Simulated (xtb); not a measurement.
# C2H9GeNSi (SMILES C=C[SiH2][NH][GeH3]): GFN2-xTB

Aim: the vertical ionisation energy of C2H9GeNSi at GFN2-xTB, from 2 runs. 

The calculation is run with xtb 6.7.1.

18 further runs of the same task are left out: 18 set aside as unsound or not needed.

## 1. The molecule

The species is C2H9GeNSi (14 atoms), meant as a singlet with charge 0. As SMILES, `C=C[SiH2][NH][GeH3]`. The coordinates come from a PBE0-D4/def2-TZVP relaxation. This is one conformer, not always the lowest.

Bond lengths: C1–C2 1.331 Å, C2–Si3 1.858 Å, Si3–N4 1.719 Å, N4–Ge5 1.837 Å, C1–H6 1.087 Å, C1–H7 1.087 Å, C2–H8 1.089 Å, Si3–H9 1.494 Å, Si3–H10 1.489 Å, N4–H11 1.010 Å, Ge5–H12 1.534 Å, Ge5–H13 1.539 Å, Ge5–H14 1.543 Å. Some angles: C1–C2–Si3 122.2°, C2–Si3–N4 111.6°, Si3–N4–Ge5 128.1°, C1–C2–H8 118.3°, Si3–C2–H8 119.4°, C2–C1–H6 122.6°, C2–C1–H7 121.4°, C2–Si3–H9 105.7°, C2–Si3–H10 111.6°, N4–Si3–H9 113.9°.

## 2. Energy and forces at GFN2-xTB

Contents of xcontrol:

```
$chrg 0
$spin 0
$end
```

Contents of mol.xyz:

```xyz
14
C2H9GeNSi
C     -1.550200     0.003900     2.554000
C     -0.723600     0.565300     1.674900
Si     0.310300    -0.441100     0.503500
N     -0.026700    -0.046100    -1.135100
Ge     1.165200     0.164000    -2.517600
H     -2.157300     0.587500     3.241200
H     -1.652000    -1.076100     2.625600
H     -0.663400     1.652500     1.643200
H      0.038200    -1.868700     0.849400
H      1.763300    -0.175600     0.688000
H     -0.994000    -0.087500    -1.422300
H      2.511200     0.552800    -1.893000
H      0.642600     1.274100    -3.446900
H      1.323400    -1.134200    -3.336400
```

Started as:

```
xtb mol.xyz --json --grad -I xcontrol --gfn 2 > run.log
```

The log of the run:

```text
* xtb version 6.7.1
[...]
          :  # basis functions                  41          :
[...]
          :  # electrons                        30          :
[...]
          :  Hamiltonian                  GFN2-xTB          :
[...]
          :  net charge                          0          :
          :  unpaired electrons                  0          :
[...]
   *** convergence criteria satisfied after 14 iterations ***
[...]
         ::                     SUMMARY                     ::
         :::::::::::::::::::::::::::::::::::::::::::::::::::::
         :: total energy             -15.417682825211 Eh    ::
         :: gradient norm              0.036788786107 Eh/a0 ::
         :: HOMO-LUMO gap              3.941648647644 eV    ::
         ::.................................................::
         :: SCC energy               -15.603510900934 Eh    ::
         :: -> isotropic ES            0.022374493194 Eh    ::
         :: -> anisotropic ES          0.005381712918 Eh    ::
         :: -> anisotropic XC          0.008886908175 Eh    ::
         :: -> dispersion             -0.009177640399 Eh    ::
         :: repulsion energy           0.185828075723 Eh    ::
         :: add. restraining           0.000000000000 Eh    ::
         :: total charge              -0.000000000000 e     ::
         :::::::::::::::::::::::::::::::::::::::::::::::::::::
[...]
        15        2.0000           -0.3755464             -10.2191 (HOMO)
        16                         -0.2306934              -6.2775 (LUMO)
[...]
     #   Z          covCN         q      C6AA      α(0)
     1   6 C        2.859    -0.080    29.994     8.977
     2   6 C        2.785    -0.138    31.509     9.195
     3  14 Si       3.636     0.495    97.774    18.966
     4   7 N        2.512    -0.388    30.086     8.146
     5  32 Ge       3.702     0.165   168.469    23.305
     6   1 H        0.925     0.031     2.568     2.506
     7   1 H        0.925     0.025     2.652     2.547
     8   1 H        0.925     0.029     2.596     2.520
     9   1 H        0.908    -0.102     5.643     3.716
    10   1 H        0.910    -0.101     5.607     3.704
    11   1 H        0.862     0.151     1.396     1.851
    12   1 H        0.929    -0.028     3.596     2.965
    13   1 H        0.927    -0.027     3.577     2.958
    14   1 H        0.926    -0.033     3.697     3.007
[...]
     #   Z sym  total        # sym  WBO       # sym  WBO       # sym  WBO
 ---------------------------------------------------------------------------
     1   6 C    3.989 --     2 C    2.002     7 H    0.982     6 H    0.975
     2   6 C    3.969 --     1 C    2.002     8 H    0.975     3 Si   0.889
     3  14 Si   3.754 --     4 N    1.045     2 C    0.889    10 H    0.877
                             9 H    0.876
     4   7 N    3.303 --     5 Ge   1.060     3 Si   1.045    11 H    0.950
     5  32 Ge   3.596 --     4 N    1.060    12 H    0.841    13 H    0.830
                            14 H    0.824
     6   1 H    0.999 --     1 C    0.975
     7   1 H    0.999 --     1 C    0.982
     8   1 H    0.999 --     2 C    0.975
     9   1 H    0.989 --     3 Si   0.876
    10   1 H    0.990 --     3 Si   0.877
    11   1 H    0.977 --     4 N    0.950
[...]
molecular dipole:
                 x           y           z       tot (Debye)
 q only:       -0.023      -0.056      -0.111
   full:       -0.355       0.038      -0.071       0.925
molecular quadrupole (traceless):
[...]
          | TOTAL ENERGY              -15.417682825211 Eh   |
          | GRADIENT NORM               0.036788786107 Eh/α |
          | HOMO-LUMO GAP               3.941648647644 eV   |
           -------------------------------------------------
[...]
```

Standard error:

```text
normal termination of xtb
```

Wall time 0.047 s (1 thread of Intel Xeon Platinum 8559C (Emerald Rapids), shared host).

## 3. The doublet cation, same level

Contents of mol.xyz:

```xyz
14

C     -1.55020     0.00390     2.55400
C     -0.72360     0.56530     1.67490
Si     0.31030    -0.44110     0.50350
N     -0.02670    -0.04610    -1.13510
Ge     1.16520     0.16400    -2.51760
H     -2.15730     0.58750     3.24120
H     -1.65200    -1.07610     2.62560
H     -0.66340     1.65250     1.64320
H      0.03820    -1.86870     0.84940
H      1.76330    -0.17560     0.68800
H     -0.99400    -0.08750    -1.42230
H      2.51120     0.55280    -1.89300
H      0.64260     1.27410    -3.44690
H      1.32340    -1.13420    -3.33640
```

Started as:

```
xtb mol.xyz --gfn2 --json --grad -c 1 --uhf 1 > mol.out
```

The log of the run (excerpt; [...] marks lines left out):

```text
* xtb version 6.7.1
[...]
          :  # basis functions                  41          :
[...]
          :  # electrons                        29          :
[...]
          :  Hamiltonian                  GFN2-xTB          :
[...]
          :  net charge                          1          :
          :  unpaired electrons                  1          :
[...]
   *** convergence criteria satisfied after 17 iterations ***
[...]
         ::                     SUMMARY                     ::
         :::::::::::::::::::::::::::::::::::::::::::::::::::::
         :: total energy             -14.940591858102 Eh    ::
         :: gradient norm              0.070279359962 Eh/a0 ::
         :: HOMO-LUMO gap              4.150119951642 eV    ::
         ::.................................................::
         :: SCC energy               -15.126419933825 Eh    ::
         :: -> isotropic ES            0.093727918691 Eh    ::
         :: -> anisotropic ES         -0.007601023051 Eh    ::
         :: -> anisotropic XC          0.010050883377 Eh    ::
         :: -> dispersion             -0.007566052305 Eh    ::
         :: repulsion energy           0.185828075723 Eh    ::
         :: add. restraining           0.000000000000 Eh    ::
         :: total charge               1.000000000000 e     ::
         :::::::::::::::::::::::::::::::::::::::::::::::::::::
[...]
        15        1.0042           -0.5716929             -15.5566 (HOMO)
        16                         -0.4191788             -11.4064 (LUMO)
[...]
molecular dipole:
                 x           y           z       tot (Debye)
 q only:        0.043      -0.245      -0.283
   full:       -0.355      -0.238      -0.261       1.272
molecular quadrupole (traceless):
[...]
          | TOTAL ENERGY              -14.940591858102 Eh   |
          | GRADIENT NORM               0.070279359962 Eh/α |
          | HOMO-LUMO GAP               4.150119951642 eV   |
           -------------------------------------------------
[...]
```

Standard error:

```text
normal termination of xtb
```

It took 0.047 s on 1 thread of Intel Xeon Platinum 8559C (Emerald Rapids), shared host.

## 4. Outcome

Level: GFN2-xTB.

```
                                          quantity          value
                   singlet C2H9GeNSi: total energy   -15.41768 Eh
                  singlet C2H9GeNSi: dipole moment         0.93 D
                    singlet C2H9GeNSi: HOMO energy      -10.22 eV
                    singlet C2H9GeNSi: LUMO energy       -6.28 eV
                  singlet C2H9GeNSi: HOMO–LUMO gap        3.94 eV
              singlet C2H9GeNSi: dispersion energy  -24.10 kJ/mol
       singlet C2H9GeNSi: largest force on an atom     1.054 eV/Å
 singlet C2H9GeNSi: mean polarisability (D4 model)     94.4 bohr³
                      doublet cation: total energy   -14.94059 Eh
       doublet cation: HOMO energy (partly filled)      -15.56 eV
                       doublet cation: LUMO energy      -11.41 eV
                 doublet cation: dispersion energy  -19.86 kJ/mol
          doublet cation: largest force on an atom     2.364 eV/Å
    doublet cation: mean polarisability (D4 model)     87.9 bohr³
vertical ionisation energy (to the doublet cation)      12.982 eV
```

Removing an electron at fixed nuclei costs 12.98 eV (299 kcal/mol). The largest force (singlet C2H9GeNSi) is 1.05 eV/Å: the shape isn't a stationary point for this species at this level. No empirical shift is applied, and without it xTB methods put this difference several eV too high. Mulliken charges (doublet cation) run from -0.30 on N4 to +0.54 on Si3.
